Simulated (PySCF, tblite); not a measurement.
# C₆H₆NP: diradical character

Aim: compute the diradical character of C₆H₆NP (`[N]c1ccc(P)cc1`).

Programs: tblite 0.8.0 and PySCF 2.14.0, with routines of our own; each step states its level. All values are computed. Atoms count from 0.

## (1) The system as given

14 atoms, charge 0, high-spin multiplicity 3; geometry from: distance geometry.

## (2) Relaxing the molecule with GFN2-xTB, multiplicity 3

What the job is given:

```
{"job": {"kind": "relax", "method": "GFN2-xTB"}, "charge": 0, "multiplicity": 3}
N     -3.343500    -0.279500     0.185300
C     -1.921200    -0.116100     0.077400
C     -1.226700    -1.200200    -0.422700
C      0.154200    -1.126900    -0.560300
C      0.790900     0.045100    -0.186300
P      2.624500     0.188700    -0.351100
C      0.075600     1.136700     0.319200
C     -1.304500     1.061300     0.455900
H     -1.733400    -2.128400    -0.718600
H      0.735100    -1.953900    -0.947900
H      3.284500    -0.935900     0.336700
H      3.091100     1.377100     0.371200
H      0.637800     2.025500     0.593400
H     -1.864300     1.906400     0.847900
```

Started as:

```sh
OMP_NUM_THREADS=1 python exch_run.py task.json out
```

One launch serves the whole session: the jobs run in the order shown.

Log:

```text
step      E/eV     max force
  0    -575.38923    5.642
  1    -575.97339    1.237
  2    -576.05346    1.063
  3    -576.21013    0.837
  4    -576.26664    0.666
  5    -576.29554    0.408
  6    -576.31261    0.317
  7    -576.32366    0.270
  8    -576.32988    0.215
  9    -576.33404    0.176
 10    -576.33846    0.188
 11    -576.34301    0.221
 12    -576.34663    0.154
 13    -576.34827    0.099
 14    -576.34914    0.080
 15    -576.34994    0.105
 16    -576.35080    0.109
 17    -576.35153    0.063
 18    -576.35200    0.055
 19    -576.35234    0.063
 20    -576.35277    0.071
 21    -576.35332    0.069
 22    -576.35387    0.062
 23    -576.35435    0.053
 24    -576.35476    0.058
 25    -576.35510    0.059
 26    -576.35537    0.051
 27    -576.35556    0.040
 28    -576.35574    0.041
 29    -576.35601    0.050
 30    -576.35636    0.053
 31    -576.35667    0.062
 32    -576.35689    0.051
 33    -576.35710    0.037
 34    -576.35736    0.052
 35    -576.35772    0.057
 36    -576.35810    0.048
 37    -576.35843    0.042
 38    -576.35874    0.042
 39    -576.35909    0.052
 40    -576.35949    0.060
 41    -576.35989    0.052
 42    -576.36026    0.052
 43    -576.36063    0.043
 44    -576.36095    0.039
 45    -576.36118    0.033
 46    -576.36131    0.023
 47    -576.36139    0.023
 48    -576.36148    0.023
 49    -576.36158    0.027
 50    -576.36168    0.030
 51    -576.36176    0.022
 52    -576.36183    0.028
 53    -576.36187    0.024
 54    -576.36192    0.022
 55    -576.36201    0.028
 56    -576.36221    0.051
 57    -576.36252    0.072
 58    -576.36292    0.067
 59    -576.36330    0.040
 60    -576.36353    0.033
 61    -576.36366    0.027
 62    -576.36377    0.030
 63    -576.36384    0.022
 64    -576.36391    0.037
 65    -576.36398    0.020
 66    -576.36406    0.011
```

Relaxation path: (not every step is listed)

```csv
step,energy from step 0 (eV),largest force (eV/Å)
0,0.0000,5.6421
1,-0.5842,1.2374
2,-0.6642,1.0630
3,-0.8209,0.8371
4,-0.8774,0.6661
5,-0.9063,0.4083
6,-0.9234,0.3166
7,-0.9344,0.2702
8,-0.9407,0.2152
13,-0.9590,0.0992
18,-0.9628,0.0553
23,-0.9651,0.0530
28,-0.9665,0.0410
33,-0.9679,0.0373
38,-0.9695,0.0419
43,-0.9714,0.0430
48,-0.9723,0.0228
53,-0.9726,0.0240
58,-0.9737,0.0674
61,-0.9744,0.0272
62,-0.9745,0.0299
63,-0.9746,0.0223
64,-0.9747,0.0375
65,-0.9747,0.0204
66,-0.9748,0.0114
```

Close pairs (by a distance rule), those that changed most:

```csv
bond,before (Å),after (Å),change (Å)
N0–C1,1.436,1.265,-0.171
P5–H10,1.474,1.394,-0.080
P5–H11,1.467,1.394,-0.073
C1–C2,1.381,1.449,+0.068
C1–C7,1.382,1.449,+0.067
C4–P5,1.847,1.811,-0.036
C2–C3,1.390,1.360,-0.029
C6–C7,1.389,1.360,-0.029
```

The end geometry stands in the next job.

## (3) Relaxing the molecule at PBE0-D3(BJ)/def2-SVP, multiplicity 3

What the job is given:

```
{"job": {"kind": "geom", "xc": "PBE0", "basis": "def2-SVP", "d3": "d3bj", "grid": 1, "mult": 3}, "charge": 0, "multiplicity": 3}
N     -3.212810    -0.263427     0.254702
C     -1.962907    -0.144896     0.102600
C     -1.138469    -1.227099    -0.395758
C      0.207664    -1.087596    -0.535034
C      0.861843     0.105911    -0.187373
P      2.641537     0.303791    -0.457689
C      0.085280     1.189686     0.255418
C     -1.261912     1.085099     0.410243
H     -1.643879    -2.146603    -0.645986
H      0.794634    -1.917422    -0.908015
H      3.016823    -0.928500     0.074504
H      2.890863     0.998610     0.724268
H      0.578833     2.123862     0.491873
H     -1.858757     1.907537     0.772016
```

Log:

```text
step   0  E = -627.47958180  max force = 0.055988
step   1  E = -627.48383867  max force = 0.019800
step   2  E = -627.48421021  max force = 0.011878
step   3  E = -627.48450317  max force = 0.003214
step   4  E = -627.48445675  max force = 0.003917
step   5  E = -627.48456027  max force = 0.000816
step   6  E = -627.48456395  max force = 0.000252
optimisation converged
```

It took 89 s on 1 thread of Arm Neoverse V2, shared host; peak memory 0.56 GiB.

Step by step: (the energy doesn't fall at every step)

```csv
step,energy from step 0 (eV),largest force component (eV/Å)
0,0.0000,2.8790
1,-0.1158,1.0182
2,-0.1259,0.6108
3,-0.1339,0.1653
4,-0.1327,0.2014
5,-0.1355,0.0420
6,-0.1356,0.0130
```

Distances of close pairs at the start and the end, largest changes first:

```csv
bond,before (Å),after (Å),change (Å)
N0–C1,1.265,1.320,+0.055
P5–H11,1.394,1.427,+0.034
P5–H10,1.394,1.427,+0.033
C6–C7,1.360,1.380,+0.020
C4–P5,1.811,1.830,+0.019
C2–C3,1.360,1.380,+0.019
C1–C7,1.449,1.432,-0.016
C1–C2,1.449,1.433,-0.016
```

The next job starts from the end point, and lists it.

```csv
at the end point,value
point group (found at 0.08 Å tolerance),Cs
dipole moment (D),n/a
⟨S²⟩,2.072
```

## (4) Optimising the geometry at PBE0-D3(BJ)/def2-SVP, multiplicity 1 (broken symmetry allowed)

What the job is given:

```
{"job": {"kind": "geom", "xc": "PBE0", "basis": "def2-SVP", "d3": "d3bj", "grid": 1, "mult": 1, "from_first": true, "bs": true}, "charge": 0, "multiplicity": 1}
N     -3.263133    -0.261218     0.216028
C     -1.955393    -0.142413     0.084577
C     -1.156888    -1.233178    -0.389719
C      0.209907    -1.095776    -0.517770
C      0.861196     0.108268    -0.179212
P      2.654168     0.315921    -0.483443
C      0.080681     1.190841     0.275706
C     -1.287850     1.081637     0.413148
H     -1.655807    -2.170523    -0.642612
H      0.795522    -1.944514    -0.882323
H      3.076678    -0.942429     0.041090
H      2.961679     1.036898     0.709247
H      0.564869     2.136671     0.534801
H     -1.886886     1.918768     0.776251
```

Log:

```text
step   0  E = -627.47073129  max force = 0.019972
step   1  E = -627.47112361  max force = 0.010290
step   2  E = -627.47119670  max force = 0.003496
step   3  E = -627.47122619  max force = 0.000662
step   4  E = -627.47122581  max force = 0.000553
step   5  E = -627.47122917  max force = 0.000216
optimisation converged
```

It took 80 s on 1 thread of Arm Neoverse V2, shared host; peak memory 0.56 GiB.

Along the way:

```csv
step,energy from step 0 (eV),largest force component (eV/Å)
0,0.0000,1.0270
1,-0.0107,0.5291
2,-0.0127,0.1798
3,-0.0135,0.0340
4,-0.0135,0.0284
5,-0.0135,0.0111
```

Close pairs (by a distance rule), those that changed most:

```csv
bond,before (Å),after (Å),change (Å)
N0–C1,1.320,1.298,-0.022
C1–C7,1.432,1.445,+0.013
C1–C2,1.433,1.445,+0.013
C6–C7,1.380,1.374,-0.005
C2–C3,1.380,1.374,-0.005
C4–P5,1.830,1.826,-0.005
C4–C6,1.410,1.415,+0.005
C3–C4,1.410,1.415,+0.004
```

Final coordinates:

```xyz
14

N    -3.24966   -0.26687    0.21757
C    -1.96371   -0.14646    0.08705
C    -1.15137   -1.24194   -0.39099
C     0.20968   -1.09928   -0.51779
C     0.86062    0.10965   -0.17737
P     2.64853    0.31871   -0.48271
C     0.07539    1.19520    0.27658
C    -1.28776    1.08791    0.41535
H    -1.64976   -2.17948   -0.64272
H     0.79887   -1.94576   -0.88220
H     3.07724   -0.94019    0.03507
H     2.96002    1.04293    0.70681
H     0.56010    2.14152    0.53347
H    -1.88945    1.92303    0.77766
```

```csv
at the end point,value
point group (found at 0.08 Å tolerance),Cs
dipole moment (D),n/a
⟨S²⟩,1.048
```

## (5) Diradical character: CASSCF and SC-NEVPT2/def2-SVP (2,2), geometry of multiplicity 3

Settings changed since step 4:

```diff
@@ -1,2 +1,2 @@
-{"job": {"kind": "geom", "xc": "PBE0", "basis": "def2-SVP", "d3": "d3bj", "grid": 1, "mult": 1, "from_first": true, "bs": true}, "charge": 0, "multiplicity": 1}
+{"job": {"kind": "cas", "basis": "def2-SVP", "active": "magnetic"}, "charge": 0, "high_spin_multiplicity": 3}
 N     -3.263133    -0.261218     0.216028
```

With the program's defaults for keys left out, this is: CASSCF and SC-NEVPT2/def2-SVP spin states, gas phase.

Log:

```text
start orbitals: natural orbitals of the high-spin HF determinant (converged)
active space: 2 electrons in 2 orbitals, 31 closed; orbitals optimised for multiplicities 3 1
macro   0  E = -625.4603537318  dE =  0.000e+00  |g| = 1.280e-01
macro   1  E = -625.4635052150  dE = -3.151e-03  |g| = 4.260e-02
macro   2  E = -625.4641677884  dE = -6.626e-04  |g| = 2.267e-02
macro   3  E = -625.4644028676  dE = -2.351e-04  |g| = 2.074e-02
macro   4  E = -625.4648771213  dE = -4.743e-04  |g| = 2.446e-02
macro   5  E = -625.4651013143  dE = -2.242e-04  |g| = 1.975e-02
macro   6  E = -625.4652953777  dE = -1.941e-04  |g| = 1.234e-02
macro   7  E = -625.4653457260  dE = -5.035e-05  |g| = 7.899e-03
macro   8  E = -625.4653634953  dE = -1.777e-05  |g| = 3.624e-03
macro   9  E = -625.4653661131  dE = -2.618e-06  |g| = 1.392e-03
macro  10  E = -625.4653664282  dE = -3.151e-07  |g| = 5.925e-04
macro  11  E = -625.4653664804  dE = -5.212e-08  |g| = 1.843e-04
CASSCF converged, mean energy = -625.4653664804
2S+1 = 3  root 0  E(CAS) = -625.48932379  E(NEVPT2) = -626.50248056  occupations 1.000 1.000
2S+1 = 1  root 0  E(CAS) = -625.44140917  E(NEVPT2) = -626.45656907  occupations 1.000 1.000
2S+1 = 1  root 1  E(CAS) = -625.42441231  E(NEVPT2) = -626.45669118  occupations 1.460 0.540
2S+1 = 1  root 2  E(CAS) = -625.37045467  E(NEVPT2) = -626.40068999  occupations 1.460 0.540
D(spin-spin) = 1.1217 cm-1, E/D = 0.005
D(spin-orbit) = 0.1365 cm-1, D(total) = 1.2583 cm-1, E/D = 0.005
```

Wall time 10 s (1 thread of Arm Neoverse V2, shared host); peak memory 0.48 GiB.

In short:

```csv
quantity,value
J (CASSCF),5258 cm⁻¹
J (NEVPT2),5038 cm⁻¹
low less high spin (NEVPT2),28.8 kcal/mol
diradical index y0,1.00
zero-field D,1.258 cm⁻¹
```

Mulliken spin populations of the high-spin state:

N0 1.65; C1 0.03; C2 0.11; C3 0.00; C4 0.07; P5 0.01; C6 0.00; C7 0.11; H8 0.00; H9 0.00; H10 0.00; H11 0.00; H12 0.00; H13 0.00

## (6) Diradical character: CASSCF and SC-NEVPT2/def2-SVP (8,8), geometry of multiplicity 3

Settings changed since step 5:

```diff
@@ -1,2 +1,2 @@
-{"job": {"kind": "cas", "basis": "def2-SVP", "active": "magnetic"}, "charge": 0, "high_spin_multiplicity": 3}
+{"job": {"kind": "cas", "basis": "def2-SVP", "active": "natural", "max": 8}, "charge": 0, "high_spin_multiplicity": 3}
 N     -3.263133    -0.261218     0.216028
```

Method: CASSCF and SC-NEVPT2/def2-SVP spin states, gas phase.

Log:

```text
start orbitals: natural orbitals of the high-spin HF determinant (converged)
active space: 8 electrons in 8 orbitals, 28 closed; orbitals optimised for multiplicities 3 1
macro   0  E = -625.5627075768  dE =  0.000e+00  |g| = 6.766e-02
macro   1  E = -625.5640536306  dE = -1.346e-03  |g| = 2.014e-02
macro   2  E = -625.5641870616  dE = -1.334e-04  |g| = 6.038e-03
macro   3  E = -625.5641921083  dE = -5.047e-06  |g| = 2.089e-03
macro   4  E = -625.5641927862  dE = -6.779e-07  |g| = 3.620e-04
macro   5  E = -625.5641928344  dE = -4.822e-08  |g| = 1.519e-04
CASSCF converged, mean energy = -625.5641928344
2S+1 = 3  root 0  E(CAS) = -625.57996298  E(NEVPT2) = -626.50668392  occupations 1.952 1.890 1.881 1.002 1.000 0.120 0.111 0.044
2S+1 = 3  root 1  E(CAS) = -625.45747294  occupations 1.915 1.862 1.314 1.273 1.000 0.422 0.144 0.070
2S+1 = 1  root 0  E(CAS) = -625.54842269  E(NEVPT2) = -626.47431541  occupations 1.944 1.892 1.883 1.006 1.000 0.117 0.109 0.050
2S+1 = 1  root 1  E(CAS) = -625.50468697  occupations 1.959 1.902 1.896 1.489 0.539 0.096 0.084 0.034
2S+1 = 1  root 2  E(CAS) = -625.45449363  occupations 1.917 1.876 1.303 1.292 1.000 0.413 0.131 0.070
D(spin-spin) = 1.0215 cm-1, E/D = 0.011
D(spin-orbit) = 0.0098 cm-1, D(total) = 1.0313 cm-1, E/D = 0.011
```

Run time: 6.8 s. Hardware: 1 thread of Arm Neoverse V2, shared host; peak memory 0.42 GiB.

In short:

```csv
quantity,value
J (CASSCF),3461 cm⁻¹
J (NEVPT2),3552 cm⁻¹
low less high spin (NEVPT2),20.3 kcal/mol
diradical index y0,1.00
zero-field D,1.031 cm⁻¹
```

## (7) Diradical character: CASSCF and SC-NEVPT2/def2-SVP (6,6), geometry of multiplicity 3

Settings changed since step 6:

```diff
@@ -1,2 +1,2 @@
-{"job": {"kind": "cas", "basis": "def2-SVP", "active": "natural", "max": 8}, "charge": 0, "high_spin_multiplicity": 3}
+{"job": {"kind": "cas", "basis": "def2-SVP", "active": "natural", "max": 6, "thr": 0.006, "orbitals": "high"}, "charge": 0, "high_spin_multiplicity": 3}
 N     -3.263133    -0.261218     0.216028
```

Method: CASSCF and SC-NEVPT2/def2-SVP spin states, gas phase.

Log:

```text
start orbitals: natural orbitals of the high-spin HF determinant (converged)
active space: 6 electrons in 6 orbitals, 29 closed; orbitals optimised for multiplicities 3
macro   0  E = -625.5389187136  dE =  0.000e+00  |g| = 6.617e-02
macro   1  E = -625.5408027524  dE = -1.884e-03  |g| = 2.514e-02
macro   2  E = -625.5415077196  dE = -7.050e-04  |g| = 1.846e-02
macro   3  E = -625.5418505101  dE = -3.428e-04  |g| = 2.177e-02
macro   4  E = -625.5425095134  dE = -6.590e-04  |g| = 4.329e-02
macro   5  E = -625.5429916488  dE = -4.821e-04  |g| = 2.495e-02
macro   6  E = -625.5433987484  dE = -4.071e-04  |g| = 1.453e-02
macro   7  E = -625.5435359898  dE = -1.372e-04  |g| = 9.063e-03
macro   8  E = -625.5435522439  dE = -1.625e-05  |g| = 3.716e-03
macro   9  E = -625.5435546789  dE = -2.435e-06  |g| = 9.106e-04
macro  10  E = -625.5435548088  dE = -1.299e-07  |g| = 4.021e-04
macro  11  E = -625.5435548496  dE = -4.076e-08  |g| = 1.718e-04
CASSCF converged, mean energy = -625.5435548496
2S+1 = 3  root 0  E(CAS) = -625.54355485  E(NEVPT2) = -626.50864926  occupations 1.928 1.917 1.000 1.000 0.083 0.072
2S+1 = 3  root 1  E(CAS) = -625.39996808  E(NEVPT2) = -626.39172582  occupations 1.904 1.332 1.295 1.000 0.370 0.099
2S+1 = 1  root 0  E(CAS) = -625.50377245  E(NEVPT2) = -626.47552389  occupations 1.917 1.916 1.003 1.000 0.082 0.081
2S+1 = 1  root 1  E(CAS) = -625.47237341  E(NEVPT2) = -626.44913255  occupations 1.937 1.936 1.415 0.600 0.060 0.051
2S+1 = 1  root 2  E(CAS) = -625.41451601  E(NEVPT2) = -626.40547548  occupations 1.949 1.941 1.402 0.592 0.061 0.056
D(spin-spin) = 1.1751 cm-1, E/D = 0.006
D(spin-orbit) = 0.1362 cm-1, D(total) = 1.3112 cm-1, E/D = 0.006
```

Wall time 7.1 s (1 thread of Arm Neoverse V2, shared host); peak memory 0.42 GiB.

J and the spin gap of this run are not to be taken as properties: the orbitals were optimised for multiplicity 3 alone, so the other state lies too high.

## (8) Diradical character: HF/def2-SVP, geometry of multiplicity 3

Settings changed since step 7:

```diff
@@ -1,2 +1,2 @@
-{"job": {"kind": "cas", "basis": "def2-SVP", "active": "natural", "max": 6, "thr": 0.006, "orbitals": "high"}, "charge": 0, "high_spin_multiplicity": 3}
+{"job": {"kind": "bs", "xc": "HF", "basis": "def2-SVP", "rks": true, "grid": 1}, "charge": 0, "high_spin_multiplicity": 3}
 N     -3.263133    -0.261218     0.216028
```

With the program's defaults for keys left out, this is: HF/def2-SVP high-spin, broken-symmetry and restricted single points, gas phase.

Log:

```text
high-spin state, multiplicity 3
final grid: 122400 points
cycle   1  E = -625.3144749921  dE =  1.827e+00  |g| = 4.271e-01  |ddm| = 3.054e+00
cycle   2  E = -625.4571139197  dE = -1.426e-01  |g| = 2.495e-01  |ddm| = 8.035e-01
cycle   3  E = -625.4963009581  dE = -3.919e-02  |g| = 9.877e-02  |ddm| = 4.405e-01
cycle   4  E = -625.5131130391  dE = -1.681e-02  |g| = 5.302e-02  |ddm| = 2.120e-01
cycle   5  E = -625.5213914391  dE = -8.278e-03  |g| = 3.725e-02  |ddm| = 1.376e-01
cycle   6  E = -625.5274263858  dE = -6.035e-03  |g| = 2.361e-02  |ddm| = 1.498e-01
cycle   7  E = -625.5294934402  dE = -2.067e-03  |g| = 1.641e-02  |ddm| = 8.359e-02
cycle   8  E = -625.5308685412  dE = -1.375e-03  |g| = 9.601e-03  |ddm| = 8.252e-02
cycle   9  E = -625.5314316842  dE = -5.631e-04  |g| = 2.897e-03  |ddm| = 8.082e-02
cycle  10  E = -625.5314514214  dE = -1.974e-05  |g| = 1.361e-03  |ddm| = 8.293e-03
cycle  11  E = -625.5314559836  dE = -4.562e-06  |g| = 5.691e-04  |ddm| = 4.868e-03
cycle  12  E = -625.5314568541  dE = -8.705e-07  |g| = 2.247e-04  |ddm| = 2.971e-03
cycle  13  E = -625.5314569707  dE = -1.166e-07  |g| = 8.818e-05  |ddm| = 7.785e-04
cycle  14  E = -625.5314569880  dE = -1.734e-08  |g| = 4.142e-05  |ddm| = 3.112e-04
cycle  15  E = -625.5314569918  dE = -3.835e-09  |g| = 1.910e-05  |ddm| = 1.729e-04
converged SCF energy = -625.5314569918

broken-symmetry state, M_S = 0, start: spins of the second site flipped
final grid: 57448 points
cycle   1  E = -625.4789533191  dE = -1.860e-02  |g| = 5.774e-02  |ddm| = 2.119e-01
cycle   2  E = -625.4853458650  dE = -6.393e-03  |g| = 4.169e-02  |ddm| = 1.061e-01
cycle   3  E = -625.4916594709  dE = -6.314e-03  |g| = 3.318e-02  |ddm| = 1.233e-01
cycle   4  E = -625.4967098251  dE = -5.050e-03  |g| = 2.691e-02  |ddm| = 1.223e-01
cycle   5  E = -625.5017259255  dE = -5.016e-03  |g| = 1.604e-02  |ddm| = 1.787e-01
cycle   6  E = -625.5031432192  dE = -1.417e-03  |g| = 8.699e-03  |ddm| = 9.262e-02
cycle   7  E = -625.5035002339  dE = -3.570e-04  |g| = 3.109e-03  |ddm| = 5.272e-02
cycle   8  E = -625.5035364613  dE = -3.623e-05  |g| = 1.468e-03  |ddm| = 2.285e-02
cycle   9  E = -625.5035402682  dE = -3.807e-06  |g| = 4.620e-04  |ddm| = 4.313e-03
cycle  10  E = -625.5035407593  dE = -4.911e-07  |g| = 2.413e-04  |ddm| = 1.833e-03
cycle  11  E = -625.5035409457  dE = -1.864e-07  |g| = 1.499e-04  |ddm| = 1.679e-03
cycle  12  E = -625.5035410223  dE = -7.661e-08  |g| = 1.162e-04  |ddm| = 6.741e-04
cycle  13  E = -625.5035410937  dE = -7.144e-08  |g| = 9.926e-05  |ddm| = 4.693e-04
cycle  14  E = -625.5035411706  dE = -7.688e-08  |g| = 8.201e-05  |ddm| = 5.707e-04
cycle  15  E = -625.5035412619  dE = -9.132e-08  |g| = 5.893e-05  |ddm| = 8.794e-04
cycle  16  E = -625.5035413169  dE = -5.500e-08  |g| = 3.553e-05  |ddm| = 8.472e-04
cycle  17  E = -625.5035413336  dE = -1.670e-08  |g| = 1.777e-05  |ddm| = 5.309e-04
cycle  18  E = -625.5035413366  dE = -2.952e-09  |g| = 7.065e-06  |ddm| = 2.567e-04
converged SCF energy = -625.5035413366

<S^2> high spin = 2.6836, broken symmetry = 1.6009
E(HS) - E(BS) = -6126.78 cm-1
J_noodleman = 6126.78 cm-1
J_unprojected = 3063.39 cm-1
J_yamaguchi = 5659.14 cm-1

restricted closed-shell singlet
final grid: 57448 points
cycle   1  E = -625.4059426812  dE = -2.850e-02  |g| = 2.824e-01  |ddm| = 1.051e+00
cycle   2  E = -625.4164426664  dE = -1.050e-02  |g| = 1.967e-01  |ddm| = 6.334e-01
cycle   3  E = -625.4269087961  dE = -1.047e-02  |g| = 1.975e-02  |ddm| = 2.502e-01
cycle   4  E = -625.4271666762  dE = -2.579e-04  |g| = 1.052e-02  |ddm| = 4.155e-02
cycle   5  E = -625.4272477523  dE = -8.108e-05  |g| = 3.514e-03  |ddm| = 2.480e-02
cycle   6  E = -625.4272601620  dE = -1.241e-05  |g| = 1.577e-03  |ddm| = 9.653e-03
cycle   7  E = -625.4272627741  dE = -2.612e-06  |g| = 6.417e-04  |ddm| = 4.792e-03
cycle   8  E = -625.4272632876  dE = -5.135e-07  |g| = 2.458e-04  |ddm| = 2.380e-03
cycle   9  E = -625.4272633622  dE = -7.464e-08  |g| = 8.623e-05  |ddm| = 9.896e-04
cycle  10  E = -625.4272633693  dE = -7.076e-09  |g| = 2.714e-05  |ddm| = 3.652e-04
converged SCF energy = -625.4272633693
```

Wall time 7.3 s (1 thread of Arm Neoverse V2, shared host); peak memory 0.42 GiB.

The high-spin determinant is itself spin-contaminated (⟨S²⟩ 2.68 against 2.00), which the projection doesn't allow for.

Key values:

```csv
quantity,value
J (Yamaguchi),5659 cm⁻¹
"low less high spin, projected",43.4 kcal/mol
closed shell less high spin (no spin gap: the broken-symmetry state lies far lower),65.4 kcal/mol
```

(Part 1 of 4 ends here.)
